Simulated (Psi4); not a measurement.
**B3LYP/6-31G(d) (Cartesian functions) run of C2H3BFN (SMILES FB1C=NC1)**

What is the vertical ionisation energy of C2H3BFN at B3LYP/6-31G* (Cartesian functions)? Input form: a Python script.

The calculation is run with Psi4 1.11.

4 further runs of the same task are left out: 4 set aside as unsound or not needed. Runs told in other sessions of the task aren't counted.

## (1) The molecule

C2H3BFN: 8 atoms, total charge 0, spin state singlet. SMILES: `FB1C=NC1`. The coordinates come from a PBE0-D4/def2-TZVP relaxation.

Bond lengths: F1–B2 1.312 Å, B2–C3 1.553 Å, C3–N4 1.291 Å, B2–C5 1.580 Å, N4–C5 1.510 Å, C3–H6 1.087 Å, C5–H7 1.093 Å, C5–H8 1.090 Å. Some angles: F1–B2–C3 135.6°, F1–B2–C5 135.3°, C3–B2–C5 86.1°, B2–C3–N4 90.7°, C3–N4–C5 99.2°, B2–C5–N4 82.2°, B2–C3–H6 145.8°, N4–C3–H6 122.6°, B2–C5–H7 120.5°, B2–C5–H8 118.9°.

## (2) Energy and gradient at B3LYP/6-31G(d) (Cartesian functions)

Contents of calc.py:

```python
import psi4

psi4.set_memory('2200 MB')
psi4.set_num_threads(1)
psi4.set_output_file('c2h3bfn.out', False)

m = psi4.geometry("""
0 1
F      0.40288961    -1.90352113     3.62525060
B     -0.04554240    -0.57598852     1.58018899
C      0.60282263     2.13255593     0.65346729
N      0.57428777     1.37685445    -1.66522666
C     -0.57013037    -1.21055856    -1.28936013
H      1.24060520     4.00792014     1.19789739
H      0.48584859    -2.70741062    -2.24159313
H     -2.51635931    -1.22775506    -1.96588209
units bohr
symmetry c1
""")

psi4.set_options({
    'puream': False,
    'e_convergence': 1e-09,
    'd_convergence': 1e-08,
    'scf_type': 'pk',
    'dft_radial_points': 99,
    'dft_spherical_points': 590,
})

result, w = psi4.gradient('b3lyp/6-31G*', molecule=m, return_wfn=True)
print('gradient / Eh bohr^-1')
print(result.np.round(6))
print(f'energy = {w.energy():.10f} Eh')
for k, v in sorted(psi4.core.scalar_variables().items()):
    print(f'{k:45s} {v:18.10f}')
```

Command:

```
$ python calc.py
```

c2h3bfn.out:

```text
Psi4 1.11 release

gradient() will perform analytic gradient computation.

   => Loading Basis Set <=

    Name: 6-31G*
    Role: ORBITAL
    Keyword: BASIS

         ---------------------------------------------------------
                                   SCF
                              RKS Reference
                        1 Threads,   2098 MiB Core
         ---------------------------------------------------------

  ==> Geometry <==

    Molecular point group: c1
    Full point group: C1

    Geometry (in Bohr), charge = 0, multiplicity = 1:

       Center              X                  Y                   Z               Mass
    ------------   -----------------  -----------------  -----------------  -----------------
         F            0.194667770930    -1.733355229789     2.889146314215    18.998403162730
         B           -0.253764239070    -0.405822619789     0.844084704215    11.009305360000
         C            0.394600790930     2.302721830211    -0.082636995785    12.000000000000
         N            0.366065930930     1.547020350211    -2.401330945785    14.003074004430
         C           -0.778352209070    -1.040392659789    -2.025464415785    12.000000000000
         H            1.032383360930     4.178086040211     0.461793104215     1.007825032230
         H            0.277626750930    -2.537244719789    -2.977697415785     1.007825032230
         H           -2.724581149070    -1.057589159789    -2.701986375785     1.007825032230

  Running in c1 symmetry.

  Rotational constants: A =      0.41573  B =      0.15326  C =      0.11599 [cm^-1]
  Rotational constants: A =  12463.16156  B =   4594.74998  C =   3477.17968 [MHz]
  Nuclear repulsion =  145.302480544955358

  Charge       = 0
  Multiplicity = 1
  Electrons    = 36
  Nalpha       = 18
  Nbeta        = 18

  ==> Algorithm <==

  SCF Algorithm Type is PK.
  DIIS enabled.
  MOM disabled.
  Fractional occupation disabled.
  Guess Type is SAD.
  Energy threshold   = 1.00e-09
  Density threshold  = 1.00e-08
  Integral threshold = 1.00e-12

  ==> Primary Basis <==

  Basis Set: 6-31G*
    Blend: 6-31G*
    Number of shells: 36
    Number of basis functions: 81
    Number of Cartesian functions: 81
    Spherical Harmonics?: false
    Max angular momentum: 2

  ==> DFT Potential <==

   => LibXC <=

    Version 7.1.2

   => Composite Functional: B3LYP <=

    B3LYP Hyb-GGA Exchange-Correlation Functional

    Deriv               =              1
    GGA                 =           TRUE
    Meta                =          FALSE

    Exchange Hybrid     =           TRUE
    MP2 Hybrid          =          FALSE

   => Exchange Functionals <=

    0.0800   Slater exchange
    0.7200         Becke 88

   => Exact (HF) Exchange <=

    0.2000               HF

   => Correlation Functionals <=

    0.1900   Vosko, Wilk & Nusair (VWN5_RPA)
    0.8100   Lee, Yang & Parr

   => LibXC Density Thresholds  <==

    XC_HYB_GGA_XC_B3LYP:  1.00E-15

   => Molecular Quadrature <=

    Radial Scheme          =       TREUTLER
    Pruning Scheme         =           NONE
    Nuclear Scheme         =       TREUTLER

    Blocking Scheme        =         OCTREE
    BS radius alpha        =              1
    Pruning alpha          =              1
    Radial Points          =             99
    Spherical Points       =            590
    Total Points           =         439972
    Total Blocks           =           3168
    Max Points             =            256
    Max Functions          =             80
    Weights Tolerance      =       1.00E-15

  ==> Integral Setup <==

  Using in-core PK algorithm.
   Calculation information:
      Number of atoms:                   8
      Number of AO shells:              36
      Number of primitives:             87
      Number of atomic orbitals:        81
      Number of basis functions:        81

      Integral cutoff                 1.00e-12
      Number of threads:                 1

  Performing in-core PK
  Using 11032362 doubles for integral storage.
  We computed 212046 shell quartets total.
  Whereas there are 222111 unique shell quartets.

  ==> DiskJK: Disk-Based J/K Matrices <==

    J tasked:                  Yes
    K tasked:                  Yes
    wK tasked:                  No
    Memory [MiB]:              668
    Schwarz Cutoff:          1E-12

  Cached 100.0% of DFT collocation blocks in 0.884 [GiB].

  Minimum eigenvalue in the overlap matrix is 2.2482830226E-03.
  Reciprocal condition number of the overlap matrix is 2.9872881644E-04.
    Using symmetric orthogonalization.

  ==> Pre-Iterations <==

  SCF Guess: Superposition of Atomic Densities via on-the-fly atomic UHF (no occupation information).

   -------------------------
    Irrep   Nso     Nmo
   -------------------------
     A         81      81
   -------------------------
    Total      81      81
   -------------------------

  ==> Iterations <==

                        Total Energy        Delta E     RMS |[F,P]|

   @RKS iter SAD:  -256.99321866275488   -2.56993e+02   0.00000e+00
   @RKS iter   1:  -257.24111918618581   -2.47901e-01   8.04213e-03 DIIS/ADIIS
   @RKS iter   2:  -257.11481468733598    1.26304e-01   1.00870e-02 DIIS/ADIIS
   @RKS iter   3:  -257.42768310371480   -3.12868e-01   3.01738e-03 DIIS/ADIIS
   @RKS iter   4:  -257.45408578207241   -2.64027e-02   6.35557e-04 DIIS/ADIIS
   @RKS iter   5:  -257.45514859227757   -1.06281e-03   1.28960e-04 DIIS/ADIIS
   @RKS iter   6:  -257.45520346262128   -5.48703e-05   3.60883e-05 DIIS
   @RKS iter   7:  -257.45520641684340   -2.95422e-06   1.36376e-05 DIIS
   @RKS iter   8:  -257.45520687222017   -4.55377e-07   2.36628e-06 DIIS
   @RKS iter   9:  -257.45520688719415   -1.49740e-08   7.02910e-07 DIIS
   @RKS iter  10:  -257.45520688870766   -1.51351e-09   2.26268e-07 DIIS
   @RKS iter  11:  -257.45520688887075   -1.63084e-10   4.18322e-08 DIIS
   @RKS iter  12:  -257.45520688887632   -5.57066e-12   9.18654e-09 DIIS
  Energy and wave function converged.

  ==> Post-Iterations <==

   Electrons on quadrature grid:
      Ntotal   =   36.0000005821 ; deviation = 5.821e-07

    Orbital Energies [Eh]
    ---------------------

    Doubly Occupied:

       1A    -24.723200     2A    -14.359115     3A    -10.218482
       4A    -10.199139     5A     -6.819619     6A     -1.224446
       7A     -0.953519     8A     -0.688818     9A     -0.583063
      10A     -0.541012    11A     -0.508057    12A     -0.474270
      13A     -0.470500    14A     -0.438935    15A     -0.410591
      16A     -0.319546    17A     -0.315129    18A     -0.257850

    Virtual:

      19A     -0.058059    20A      0.038810    21A      0.116273
      22A      0.134117    23A      0.142494    24A      0.157418
      25A      0.195956    26A      0.233152    27A      0.308074
      28A      0.368425    29A      0.426595    30A      0.450592
      31A      0.468250    32A      0.543123    33A      0.583815
      34A      0.606007    35A      0.611468    36A      0.663971
      37A      0.677411    38A      0.758973    39A      0.814094
      40A      0.826201    41A      0.831776    42A      0.871813
      43A      0.902418    44A      0.986327    45A      1.024185
      46A      1.110233    47A      1.155411    48A      1.188200
      49A      1.281347    50A      1.334432    51A      1.412009
      52A      1.417210    53A      1.481724    54A      1.508544
      55A      1.552051    56A      1.583580    57A      1.620089
      58A      1.802787    59A      1.834018    60A      1.896608
      61A      1.917495    62A      1.982975    63A      2.046361
      64A      2.132720    65A      2.171624    66A      2.215627
      67A      2.252977    68A      2.322859    69A      2.373997
      70A      2.427610    71A      2.501001    72A      2.580786
      73A      2.705035    74A      2.774326    75A      2.918031
      76A      3.222262    77A      3.580763    78A      3.859328
      79A      4.256276    80A      4.365378    81A      4.851370

    Final Occupation by Irrep:
              A
    DOCC [    18 ]
    NA   [    18 ]
    NB   [    18 ]

  @RKS Final Energy:  -257.45520688887632

   => Energetics <=

    Nuclear Repulsion Energy =            145.3024805449553583
    One-Electron Energy =                -639.0870863981261891
    Two-Electron Energy =                 263.3520335172345881
    DFT Exchange-Correlation Energy =     -27.0226345529400973
    Empirical Dispersion Energy =           0.0000000000000000
    VV10 Nonlocal Energy =                  0.0000000000000000
    Total Energy =                       -257.4552068888763188

Computation Completed

Properties will be evaluated at   0.000000,   0.000000,   0.000000 [a0]

Properties computed using the SCF density matrix

 Multipole Moments:

 ------------------------------------------------------------------------------------
     Multipole            Electronic (a.u.)      Nuclear  (a.u.)        Total (a.u.)
 ------------------------------------------------------------------------------------

 L = 1.  Multiply by 2.5417464519 to convert [e a0] to [Debye]
 Dipole X            :          0.4494980           -0.6714293           -0.2219313
 Dipole Y            :         -1.4156055            1.3570595           -0.0585460
 Dipole Z            :          4.6976196           -4.4530754            0.2445442
 Magnitude           :                                                    0.3353849

 ------------------------------------------------------------------------------------

	total time  =          9 seconds =       0.15 minutes

         ------------------------------------------------------------
                                   SCF GRAD
         ------------------------------------------------------------

  ==> Geometry <==

    Molecular point group: c1
    Full point group: C1

    Geometry (in Bohr), charge = 0, multiplicity = 1:

       Center              X                  Y                   Z               Mass
    ------------   -----------------  -----------------  -----------------  -----------------
         F            0.194667770930    -1.733355229789     2.889146314215    18.998403162730
         B           -0.253764239070    -0.405822619789     0.844084704215    11.009305360000
         C            0.394600790930     2.302721830211    -0.082636995785    12.000000000000
         N            0.366065930930     1.547020350211    -2.401330945785    14.003074004430
         C           -0.778352209070    -1.040392659789    -2.025464415785    12.000000000000
         H            1.032383360930     4.178086040211     0.461793104215     1.007825032230
         H            0.277626750930    -2.537244719789    -2.977697415785     1.007825032230
         H           -2.724581149070    -1.057589159789    -2.701986375785     1.007825032230

  Nuclear repulsion =  145.302480544955358

  ==> Basis Set <==

  Basis Set: 6-31G*
    Blend: 6-31G*
    Number of shells: 36
    Number of basis functions: 81
    Number of Cartesian functions: 81
    Spherical Harmonics?: false
    Max angular momentum: 2

  ==> DirectJKGrad: Integral-Direct SCF Gradients <==

    Gradient:                    1
    J tasked:                  Yes
    K tasked:                  Yes
    wK tasked:                  No
    Integrals threads:           1
    Schwarz Cutoff:          1E-12

  ==> DFT Potential <==

   => LibXC <=

    Version 7.1.2

   => Composite Functional: B3LYP <=

    B3LYP Hyb-GGA Exchange-Correlation Functional

    Deriv               =              1
    GGA                 =           TRUE
    Meta                =          FALSE

    Exchange Hybrid     =           TRUE
    MP2 Hybrid          =          FALSE

   => Exchange Functionals <=

    0.0800   Slater exchange
    0.7200         Becke 88

   => Exact (HF) Exchange <=

    0.2000               HF

   => Correlation Functionals <=

    0.1900   Vosko, Wilk & Nusair (VWN5_RPA)
    0.8100   Lee, Yang & Parr

   => LibXC Density Thresholds  <==

    XC_HYB_GGA_XC_B3LYP:  1.00E-15

   => Molecular Quadrature <=

    Radial Scheme          =       TREUTLER
    Pruning Scheme         =           NONE
    Nuclear Scheme         =       TREUTLER

    Blocking Scheme        =         OCTREE
    BS radius alpha        =              1
    Pruning alpha          =              1
    Radial Points          =             99
    Spherical Points       =            590
    Total Points           =         439972
    Total Blocks           =           3168
    Max Points             =            256
    Max Functions          =             80
    Weights Tolerance      =       1.00E-15

  -Total Gradient:
     Atom            X                  Y                   Z
    ------   -----------------  -----------------  -----------------
       1       -0.001685395441     0.004291979628    -0.006434094203
       2        0.001891891675    -0.002811151292    -0.000918150595
       3        0.000438009913    -0.001275195043    -0.010117204368
       4       -0.003459474227    -0.004600901538     0.015800275665
       5        0.002322217823     0.004610184606    -0.000748544610
       6       -0.000533695081    -0.001895910539    -0.000492146943
       7       -0.000978585057     0.001432376058     0.001545686608
       8        0.002006032924     0.000250032961     0.001375187816

	total time  =          3 seconds =       0.05 minutes
```

The script printed:

```text
gradient / Eh bohr^-1
[[-0.001685  0.004292 -0.006434]
 [ 0.001892 -0.002811 -0.000918]
 [ 0.000438 -0.001275 -0.010117]
 [-0.003459 -0.004601  0.0158  ]
 [ 0.002322  0.00461  -0.000749]
 [-0.000534 -0.001896 -0.000492]
 [-0.000979  0.001432  0.001546]
 [ 0.002006  0.00025   0.001375]]
energy = -257.4552068889 Eh
CURRENT ENERGY                                   -257.4552068889
CURRENT REFERENCE ENERGY                         -257.4552068889
DD SOLVATION ENERGY                                 0.0000000000
DFT FUNCTIONAL TOTAL ENERGY                      -257.4552068889
DFT TOTAL ENERGY                                 -257.4552068889
DFT VV10 ENERGY                                     0.0000000000
DFT XC ENERGY                                     -27.0226345529
GRID ELECTRONS ALPHA                               18.0000002911
GRID ELECTRONS BETA                                18.0000002911
GRID ELECTRONS TOTAL                               36.0000005821
NUCLEAR REPULSION ENERGY                          145.3024805450
ONE-ELECTRON ENERGY                              -639.0870863981
PCM POLARIZATION ENERGY                             0.0000000000
PE ENERGY                                           0.0000000000
SCF ITERATION ENERGY                             -257.4552068889
SCF ITERATIONS                                     12.0000000000
SCF TOTAL ENERGY                                 -257.4552068889
TWO-ELECTRON ENERGY                               263.3520335172
XC GRID RADIAL POINTS                              99.0000000000
XC GRID SPHERICAL POINTS                          590.0000000000
XC GRID TOTAL POINTS                           439972.0000000000
```

Run time: 13 s. Hardware: 1 thread of Intel Xeon 6975P-C (Granite Rapids), shared host; peak memory 1.2 GiB.

[end of part 1 of 2]
